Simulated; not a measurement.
# AlCu: a trial structure relaxed, part 3 of 3

Where does AlCu go from the start given, CoSn type (P6/mmm, No. 191)?

DFT r2SCAN, scalar-relativistic, plane waves, PAW. The steps go on from the part before.

## (4) Full relaxation

input.yaml reads:

```yaml
crystal:
  lattice:
    - [5.2148060578, 0.0, 0.0]
    - [-2.6074030289, 4.5161545218, 0.0]
    - [0.0, 0.0, 4.0851852005]
  atoms:
    - { symbol: Al, position: [0.5, 0.0, 0.0] }
    - { symbol: Al, position: [0.5, 0.5, 0.0] }
    - { symbol: Al, position: [0.0, 0.5, 0.0] }
    - { symbol: Cu, position: [0.0, 0.0, 0.0] }
    - { symbol: Cu, position: [0.3333333333, 0.6666666667, 0.5] }
    - { symbol: Cu, position: [0.6666666667, 0.3333333333, 0.5] }
basis:
  ecutwfc: 500
kpoints:
  mp_grid: { grid: [12, 12, 10] }
hamiltonian:
  xc: r2scan
scf:
  occupations: { method: gaussian, width: 0.1 }
output:
  forces: true
  stress: true
  eigenvalues: true
relax:
  adjacent_minimum: "off"
  f_tol: 0.01
  max_steps: 80
  cell: { stress_tol: 0.05 }
```

The run is started by

```sh
$ dft run input.yaml --threads 1 --pin off --max-ram 2560MiB --backend cpu --events-out ev --progress --plain --runs-dir out
```

The log of the run:

```text
Warning: RAYON_NUM_THREADS=1 ignored (pool sized by the plan → 1); use --threads N
Engine: dft, aarch64-unknown-linux-gnu
Pseudopotentials: kind: paw
Pseudopotential: Al, paw, valence charge 3, recommended cutoff 500 eV (meta_gga), Al.paw
Pseudopotential: Cu, paw, valence charge 19, recommended cutoff 500 eV (meta_gga), Cu.paw
Functional definition: r2SCAN
  parameter k0 = 0.174
  parameter k1 = 0.065
  parameter a1 = 4.9479
  exchange = r2scan_x(k0 = k0, k1 = k1, a1 = a1)
  correlation = r2scan_c
Crystal: 6 atoms, lattice volume = 96.210 Å³
Basis set: ecut = 500 eV, 2427 PW (Γ), exchange–correlation on 160×160×120 points (64 copies of the dense FFT grid, shifted against one another)
Bands: 40, of which v1, the nominal top of the filled ones, is band 33 counted from 1 (32 counted from 0)
Symmetry: 24 space group operations
Space group: P6/mmm (ITA 191), of the structure as read, at distance tolerance 4.6e-5 Å
k-points: 114 of 1440
Non-local potential: Al, projectors of the file, l = 0: 2, l = 1: 2, l = 2: 1
Non-local potential: Cu, projectors of the file, l = 0: 3, l = 1: 2, l = 2: 3, l = 3: 1
PAW form: soft (Blöchl's): semilocal exchange-correlation on the pseudo side does not see the compensation charge
PAW frozen core: Al, regenerated for the run's functional (the file was generated under x = pbe(κ = 0.804, μ = 0.2195149727645171), c = pbe(β = 0.06672455060314922))
PAW frozen core: Cu, regenerated for the run's functional (the file was generated under x = pbe(κ = 0.804, μ = 0.2195149727645171), c = pbe(β = 0.06672455060314922))
PAW one-centre angular grid: Al, 302 points (default); XC on 160 Gauss nodes
PAW one-centre angular grid: Cu, 590 points (default); XC on 160 Gauss nodes
Initial density: superposition of atomic densities (neutral atoms: chi_scale 0, normalization atom), corrected by the library's trained network
Initial wavefunctions: pseudopotential atomic-orbital guess
Functional: x = r2scan, c = r2scan; τ floored in thin density (d = 2e-4 eV/Å³)
SCF iter   1: F=—  HF=-21514.186242 eV  |F-HF|=—  |Δ(HF+E_count)|=         —  Δρ=3.02e-2  dr2=5.76e-1  dr2_τ=2.33e-2  ethr=1.77e-3  ⟨swp⟩=7.5  Hψ=19644  notcnv=0  defer=16
preconditioner: auto → LDOS  [metal: Δε(μ)=0.035 eV  Ē_g=7.404 eV  σ=0.100 eV  W_gap=0.19  n_scr=26 (ndim 8)  ℏωp=24.5 eV  f_vac=0.024  D(μ)=2.03/eV (n_scr^D=8)  β→1.0]
SCF iter   2: F=—  HF=-21514.696498 eV  |F-HF|=—  |Δ(HF+E_count)|=   5.10e-1  Δρ=7.24e-2  dr2=3.00e0  dr2_τ=1.34e-2  ethr=8.73e-4  ⟨swp⟩=3.0  Hψ=10256  notcnv=0  defer=191  recentre
SCF iter   3: F=—  HF=-21514.147135 eV  |F-HF|=—  |Δ(HF+E_count)|=   5.49e-1  Δρ=1.19e-2  dr2=9.61e-2  dr2_τ=5.56e-4  ethr=8.73e-4  ⟨swp⟩=2.5  Hψ=9941  notcnv=0  defer=190
SCF iter   4: F=—  HF=-21514.129834 eV  |F-HF|=—  |Δ(HF+E_count)|=   1.73e-2  Δρ=3.05e-3  dr2=6.77e-3  dr2_τ=3.45e-5  ethr=1.46e-4  ⟨swp⟩=2.0  Hψ=7609  notcnv=0  defer=191
SCF iter   5: F=—  HF=-21514.128706 eV  |F-HF|=—  |Δ(HF+E_count)|=   1.13e-3  Δρ=5.70e-4  dr2=3.17e-4  dr2_τ=7.26e-6  ethr=1.03e-5  ⟨swp⟩=2.0  Hψ=5897  notcnv=0  defer=191
SCF iter   6: F=—  HF=-21514.128867 eV  |F-HF|=—  |Δ(HF+E_count)|=   1.62e-4  Δρ=1.55e-4  dr2=2.77e-5  dr2_τ=7.23e-7  ethr=4.80e-7  ⟨swp⟩=2.0  Hψ=6670  notcnv=0  defer=191
SCF iter   7: F=—  HF=-21514.128890 eV  |F-HF|=—  |Δ(HF+E_count)|=   2.28e-5  Δρ=8.09e-5  dr2=4.20e-6  dr2_τ=2.73e-8  ethr=4.19e-8  ⟨swp⟩=2.0  Hψ=6775  notcnv=0  defer=191
SCF iter   8: F=-21514.128891 eV  HF=-21514.128891 eV  |F-HF|=8.26e-8  |Δ(HF+E_count)|=   3.33e-7  Δρ=9.57e-6  dr2=8.20e-8  dr2_τ=8.89e-10  ethr=1.52e-10  ⟨swp⟩=8.4  Hψ=21891  notcnv=0
SCF 1 converged in 8 iterations: F = -21514.128891 eV  dr2 = 8.20e-8
relax step   1: F+E_penalty+E_count = -21514.12889051 eV  Δ(F+E_penalty+E_count) = +0.000e0 eV  max|allowed force component| = 4.549e-17 eV/Å  Δτ_max = 0.0000 Å  P = -0.090 GPa  Ω = 96.210 Å³  (8 SCF iters, dr2 threshold 1.00e-7 eV, accepted)
Crystal: 6 atoms, lattice volume = 96.134 Å³
Initial density: handed on by an earlier stage of this run
Initial wavefunctions: those handed on with the density
iter 1 solved again at ethr=1.16e-7 eV; its pass at ethr=3.10e-3 eV (dr2=7.69e-5 eV) is discarded
SCF iter   1: F=—  HF=-21514.128991 eV  |F-HF|=—  |Δ(HF+E_count)|=         —  Δρ=3.23e-4  dr2=7.96e-5  dr2_τ=7.94e-5  ethr=1.16e-7  ⟨swp⟩=2.0  Hψ=20180  notcnv=0
preconditioner: auto → LDOS  [metal: Δε(μ)=0.028 eV  Ē_g=7.179 eV  σ=0.100 eV  W_gap=0.16  n_scr=26 (ndim 8)  ℏωp=24.5 eV  f_vac=0.028  D(μ)=2.14/eV (n_scr^D=8)  β→1.0]
SCF iter   2: F=—  HF=-21514.129134 eV  |F-HF|=—  |Δ(HF+E_count)|=   1.43e-4  Δρ=5.94e-4  dr2=1.87e-4  dr2_τ=8.05e-7  ethr=1.16e-7  ⟨swp⟩=2.0  Hψ=8106  notcnv=0  recentre
SCF iter   3: F=—  HF=-21514.129097 eV  |F-HF|=—  |Δ(HF+E_count)|=   3.63e-5  Δρ=1.19e-4  dr2=1.20e-5  dr2_τ=8.17e-8  ethr=1.16e-7  ⟨swp⟩=2.0  Hψ=8100  notcnv=0
SCF iter   4: F=—  HF=-21514.129095 eV  |F-HF|=—  |Δ(HF+E_count)|=   2.13e-6  Δρ=3.97e-5  dr2=9.79e-7  dr2_τ=9.18e-9  ethr=1.81e-8  ⟨swp⟩=2.0  Hψ=6437  notcnv=0
SCF iter   5: F=—  HF=-21514.129095 eV  |F-HF|=—  |Δ(HF+E_count)|=   1.37e-7  Δρ=3.93e-5  dr2=8.56e-7  dr2_τ=4.85e-9  ethr=1.48e-9  ⟨swp⟩=2.0  Hψ=7932  notcnv=0
SCF iter   6: F=—  HF=-21514.129095 eV  |F-HF|=—  |Δ(HF+E_count)|=   1.36e-7  Δρ=1.45e-5  dr2=1.20e-7  dr2_τ=2.19e-9  ethr=1.30e-9  ⟨swp⟩=2.6  Hψ=6656  notcnv=0
SCF iter   7: F=-21514.129095 eV  HF=-21514.129095 eV  |F-HF|=1.50e-8  |Δ(HF+E_count)|=   1.06e-8  Δρ=4.92e-6  dr2=1.37e-8  dr2_τ=1.32e-10  ethr=1.64e-10  ⟨swp⟩=4.0  Hψ=14289  notcnv=0
SCF 2 converged in 7 iterations: F = -21514.129095 eV  dr2 = 1.37e-8
relax step   2: F+E_penalty+E_count = -21514.12909504 eV  Δ(F+E_penalty+E_count) = -2.045e-4 eV  max|allowed force component| = 4.086e-17 eV/Å  Δτ_max = 0.0000 Å  P = -0.015 GPa  Ω = 96.134 Å³  energy of the carried Pulay correction = +2.072e-5 eV  (7 SCF iters, dr2 threshold 1.09e-7 eV, accepted)
Crystal: 6 atoms, lattice volume = 96.128 Å³
iter 1 solved again at ethr=1.49e-8 eV; its pass at ethr=3.10e-3 eV (dr2=9.82e-6 eV) is discarded
SCF iter   1: F=—  HF=-21514.129089 eV  |F-HF|=—  |Δ(HF+E_count)|=         —  Δρ=1.34e-4  dr2=1.25e-5  dr2_τ=3.24e-5  ethr=1.49e-8  ⟨swp⟩=2.8  Hψ=20444  notcnv=0
preconditioner: auto → LDOS  [metal: Δε(μ)=0.028 eV  Ē_g=7.181 eV  σ=0.100 eV  W_gap=0.15  n_scr=26 (ndim 8)  ℏωp=24.5 eV  f_vac=0.028  D(μ)=2.15/eV (n_scr^D=8)  β→1.0]
SCF iter   2: F=—  HF=-21514.129135 eV  |F-HF|=—  |Δ(HF+E_count)|=   4.67e-5  Δρ=2.39e-4  dr2=3.20e-5  dr2_τ=1.55e-7  ethr=1.49e-8  ⟨swp⟩=2.0  Hψ=8347  notcnv=0  recentre
SCF iter   3: F=—  HF=-21514.129130 eV  |F-HF|=—  |Δ(HF+E_count)|=   5.74e-6  Δρ=6.52e-5  dr2=2.55e-6  dr2_τ=1.21e-8  ethr=1.49e-8  ⟨swp⟩=2.0  Hψ=8102  notcnv=0
SCF iter   4: F=—  HF=-21514.129129 eV  |F-HF|=—  |Δ(HF+E_count)|=   3.85e-7  Δρ=1.72e-5  dr2=2.09e-7  dr2_τ=2.32e-9  ethr=3.87e-9  ⟨swp⟩=2.0  Hψ=6401  notcnv=0
SCF iter   5: F=—  HF=-21514.129129 eV  |F-HF|=—  |Δ(HF+E_count)|=   2.01e-8  Δρ=1.63e-5  dr2=1.41e-7  dr2_τ=9.61e-10  ethr=3.17e-10  ⟨swp⟩=2.0  Hψ=7294  notcnv=0
SCF iter   6: F=-21514.129129 eV  HF=-21514.129129 eV  |F-HF|=1.81e-9  |Δ(HF+E_count)|=   2.32e-8  Δρ=3.00e-6  dr2=4.75e-9  dr2_τ=1.14e-10  ethr=2.58e-11  ⟨swp⟩=3.0  Hψ=17291  notcnv=0
SCF 3 converged in 6 iterations: F = -21514.129129 eV  dr2 = 4.75e-9
relax step   3: F+E_penalty+E_count = -21514.12912927 eV  Δ(F+E_penalty+E_count) = -3.424e-5 eV  max|allowed force component| = 4.163e-17 eV/Å  Δτ_max = 0.0000 Å  P = -0.008 GPa  Ω = 96.128 Å³  energy of the carried Pulay correction = +2.239e-5 eV  (6 SCF iters, dr2 threshold 1.70e-8 eV, accepted)
Initial wavefunctions: pseudopotential atomic-orbital guess (no wavefunctions were taken with the density)
iter 1 solved again at ethr=2.05e-7 eV; its pass at ethr=3.10e-3 eV (dr2=1.36e-4 eV) is discarded
SCF iter   1: F=—  HF=-21514.129106 eV  |F-HF|=—  |Δ(HF+E_count)|=         —  Δρ=3.67e-6  dr2=3.70e-9  dr2_τ=6.09e-9  ethr=2.05e-7  ⟨swp⟩=3.0  Hψ=30641  notcnv=0
eigensolver tolerance schedule: the retry pair's looser diagonalisation over-reported the residual by 36629.63 of it (diagonalisation noise at an unbounded share of the residual, at the tolerance the schedule requests for it); recorded, not acted on — ethr = c·dr2/N_el stays at c = 1.0e-1
SCF iter   2: F=—  HF=-21514.129108 eV  |F-HF|=—  |Δ(HF+E_count)|=   2.35e-6  Δρ=9.94e-6  dr2=5.81e-8  dr2_τ=2.84e-10  ethr=5.61e-12  ⟨swp⟩=3.5  Hψ=11051  notcnv=0
SCF iter   3: F=—  HF=-21514.129108 eV  |F-HF|=—  |Δ(HF+E_count)|=   1.28e-8  Δρ=1.40e-6  dr2=1.16e-9  dr2_τ=8.58e-12  ethr=5.61e-12  ⟨swp⟩=3.0  Hψ=8911  notcnv=0
SCF iter   4: F=—  HF=-21514.129108 eV  |F-HF|=—  |Δ(HF+E_count)|=  5.46e-11  Δρ=1.30e-6  dr2=9.85e-10  dr2_τ=4.78e-12  ethr=1.76e-12  ⟨swp⟩=2.0  Hψ=7986  notcnv=0
SCF iter   5: F=-21514.129108 eV  HF=-21514.129108 eV  |F-HF|=0.00e0  |Δ(HF+E_count)|=  1.75e-10  Δρ=1.57e-7  dr2=1.67e-11  dr2_τ=8.13e-13  ethr=1.00e-12  ⟨swp⟩=4.0  Hψ=18736  notcnv=0
SCF 4 converged in 5 iterations: F = -21514.129108 eV  dr2 = 1.67e-11
relax step   4: F+E_penalty+E_count = -21514.12910786 eV  Δ(F+E_penalty+E_count) = +2.141e-5 eV  max|allowed force component| = 5.474e-17 eV/Å  Δτ_max = 0.0000 Å  P = -0.008 GPa  Ω = 96.128 Å³  stress off target by 1.13e-2 GPa  SCF on the basis re-selected at this cell (its energy is not comparable with the rows above)  (5 SCF iters)
basis re-selected at this cell: Δ(F+E_penalty+E_count) = +2.141e-5 eV, ΔP = -0.000 GPa vs the last step (what re-selecting the basis moved, of the pressure what is left beyond the Pulay correction that the steps carried, after the strain that the cell walked since its last selection, with what the two solves' SCF thresholds leave and, on support functions, any second-order correction that the steps lacked; it is no measure of the basis error at this ecutwfc). This SCF's stress stands 1.13e-2 GPa from its target on what of the cell is left free (relax.cell.stress_tol is 5.00e-2 GPa) and its largest allowed force component is 5.47e-17 eV/Å (relax.f_tol is 1.00e-2 eV/Å): within both
SCF converged after 5 iterations
Free energy (F): -21514.129108 eV
Harris-Foulkes:  -21514.129108 eV  (|F-HF|=0.00e0)
Internal energy: -21514.118373 eV  (E = F + TS)
E sigma→0 (E₀):  -21514.123740 eV
Entropy (-TS):   -0.010735 eV (-1.789 meV/atom)
Fermi energy:    9.535256 eV
--- Per-component energies (eV) ---
  E_band       = -1533.967616
  E_kinetic    = 969.936194
  E_local      = -16482.618695  (includes V_loc(G=0)·N_el)
  E_nonlocal   = 1216.553083
  E_hartree    = 7342.648214
  E_xc         = -359.935314
  E_vxc        = -465.933212  (∫ρ·V_xc dr)
  E_paw        = -6456.518554  (= ΣΔE_a)
  E_vpaw       = -1488.387037  (= ΣTr[D̂ρ^β])
  E_aug_tail   = 0.000443  (compensation charges beyond the density's cutoff)
  E_vtau       = 31.184701  (kinetic-family band-sum trace: ∫τ·v_τ [+ j·A + Jᵃ·Aᵃ] dr)
  E_ewald      = -7743.100097
  E_core_change = -1.083648  (= ΣΔE_core)
  E_smearing   = -0.010735  (= −TS)
  E_closure    = 0.000000  (closes the sum)
  Σ components = -21514.129108   (vs F -21514.129108, Δ=0.00e0)
--- Forces (eV/Å), atoms counted from 1 ---
  atom   1  Al    -0.00000000    -0.00000000     0.00000000
  atom   2  Al     0.00000000     0.00000000     0.00000000
  atom   3  Al    -0.00000000     0.00000000     0.00000000
  atom   4  Cu     0.00000000     0.00000000     0.00000000
  atom   5  Cu     0.00000000    -0.00000000     0.00000000
  atom   6  Cu     0.00000000     0.00000000     0.00000000
  max |Σ_I F_I| component: 4.63e-18 eV/Å
--- Stress (GPa, compression-positive) ---
       -0.006052       0.000000       0.000000
       -0.000000      -0.006052       0.000000
        0.000000       0.000000      -0.011260
  P = ⅓ Tr σ = -0.0078 GPa (-0.078 kbar)
--- Band table (eV; the first three rows and the last of 114) ---
  k-point 0: bands = ["-107.3805", "-107.3799", "-107.0632", "-63.3454", "-63.3445", "-63.1262", "-63.1262", "-63.1208", "-63.1208", "-63.0015", "-63.0015", "-62.6707", "-1.1459", "3.6357", "5.0912", "5.0912", "5.5033", "5.7043", "5.7043", "5.8848", "5.8848", "6.0989", "6.0989", "6.2251", "6.2251", "6.5775", "6.7315", "6.7315", "7.7081", "7.7156", "7.8488", "7.8488", "8.4107", "8.4107", "8.8949", "11.7717", "13.2605", "16.1396", "16.1396", "17.2269"]
  k-point 1: bands = ["-107.3805", "-107.3799", "-107.0632", "-63.3454", "-63.3445", "-63.1262", "-63.1262", "-63.1208", "-63.1208", "-63.0015", "-63.0015", "-62.6707", "-1.0649", "3.7253", "5.0304", "5.0304", "5.4836", "5.7720", "5.7720", "5.8589", "5.8589", "6.1105", "6.1105", "6.2314", "6.2314", "6.4366", "6.7400", "6.7400", "7.1891", "7.6471", "7.9025", "7.9025", "8.4871", "8.4871", "9.1684", "12.4047", "12.7580", "15.1323", "15.1323", "16.9203"]
  k-point 2: bands = ["-107.3805", "-107.3799", "-107.0632", "-63.3455", "-63.3446", "-63.1262", "-63.1262", "-63.1209", "-63.1209", "-63.0015", "-63.0015", "-62.6708", "-0.8304", "3.9902", "4.9116", "4.9116", "5.1638", "5.8060", "5.8060", "5.9026", "5.9026", "5.9428", "6.1264", "6.1264", "6.2513", "6.2513", "6.7607", "6.7607", "6.8927", "7.4226", "8.0530", "8.0530", "8.7227", "8.7227", "9.4354", "11.8319", "13.8246", "13.8246", "13.9179", "15.6289"]
  k-point 113: bands = ["-107.3802", "-107.3802", "-107.0632", "-63.3451", "-63.3451", "-63.1266", "-63.1235", "-63.1235", "-63.1204", "-63.0015", "-63.0015", "-62.6708", "2.0380", "2.0380", "3.2199", "4.5738", "4.5738", "5.5937", "5.5937", "5.9117", "5.9984", "5.9984", "6.1690", "6.3338", "6.4274", "6.4274", "6.4747", "6.4747", "6.7978", "7.2368", "7.2368", "7.3422", "7.5935", "10.3382", "10.3382", "13.6241", "14.4657", "14.4657", "14.4752", "16.1718"]
--- Relaxed structure (3 steps of the walk, 3 accepted, 1 SCFs on fresh bases) ---
  F+E_penalty+E_count = -21514.12910786 eV   max|allowed force component| = 5.474e-17 eV/Å   (the final SCF, on the basis selected at the relaxed cell)
  cell:  # Å, volume = 96.1280 Å³
    - [5.208585365579763, 0.0, 0.0]
    - [-2.6042926827898816, 4.510767244371932, 0.0]
    - [0.0, 0.0, 4.091473017767782]
  atoms:
    - { symbol: Al, position: [0.5000000000000001, -4.7939001262729484e-36, 0.0] }
    - { symbol: Al, position: [0.5000000000000001, 0.5000000000000001, 0.0] }
    - { symbol: Al, position: [0.0, 0.5000000000000001, 0.0] }
    - { symbol: Cu, position: [-2.0909249565388483e-35, -6.681845349747237e-36, 0.0] }
    - { symbol: Cu, position: [0.3333333333333334, 0.666666666666667, 0.5000000000000001] }
    - { symbol: Cu, position: [0.6666666666666669, 0.3333333333333334, 0.5000000000000001] }
```

Run time: 4 min. Hardware: 1 thread of Arm Neoverse V2, shared host; peak memory 0.82 GiB.

Relaxation path:

```csv
step,energy from step 1 (eV/cell),largest force component (eV/Å),pressure (GPa),volume (Å³)
1,0.0000,0.0000,-0.09,96.21
2,-0.0002,0.0000,-0.01,96.13
3,-0.0002,0.0000,-0.01,96.13
4,-0.0002,0.0000,-0.01,96.13
```

Step 1 is the start. Step 4 repeats the geometry before it on a plane-wave basis chosen anew for that cell, so its energy need not be comparable with the rows above.

|  | before | after | change |
| --- | --- | --- | --- |
| a (Å) | 5.215 | 5.209 | -0.1 % |
| b (Å) | 5.215 | 5.209 | -0.1 % |
| c (Å) | 4.085 | 4.091 | +0.2 % |
| volume (Å³/atom) | 16.03 | 16.02 | -0.1 % |
| shortest distance (Å) | 2.537 | 2.539 | +0.1 % |
| space group (0.01 Å) | P6/mmm | P6/mmm | same |

The run keeps the 24 symmetry operations of the start, so it could not have lowered the symmetry.

## (5) Results

This closing draws on all 3 parts. Changes of volume or cell count from the first structure of part 1.

Formation energies count from the elements, computed with the same settings in runs not shown here.

```
                          quantity                                                                       value
                              cell  a = 5.209 Å, b = 5.209 Å, c = 4.091 Å, α = 90.00°, β = 90.00°, γ = 120.00°
                       space group                                                            P6/mmm (No. 191)
                            volume                                                               16.02 Å³/atom
                   gap on the mesh                                                                none (metal)
formation energy from the elements                                                              +0.137 eV/atom
```

What this shows: The space group stayed P6/mmm, and from the first guess the volume went from 13.34 to 16.02 Å³/atom. The formation energy of +0.14 eV/atom is positive, so the elements lie lower than this structure; another structure of the compound can lie lower.
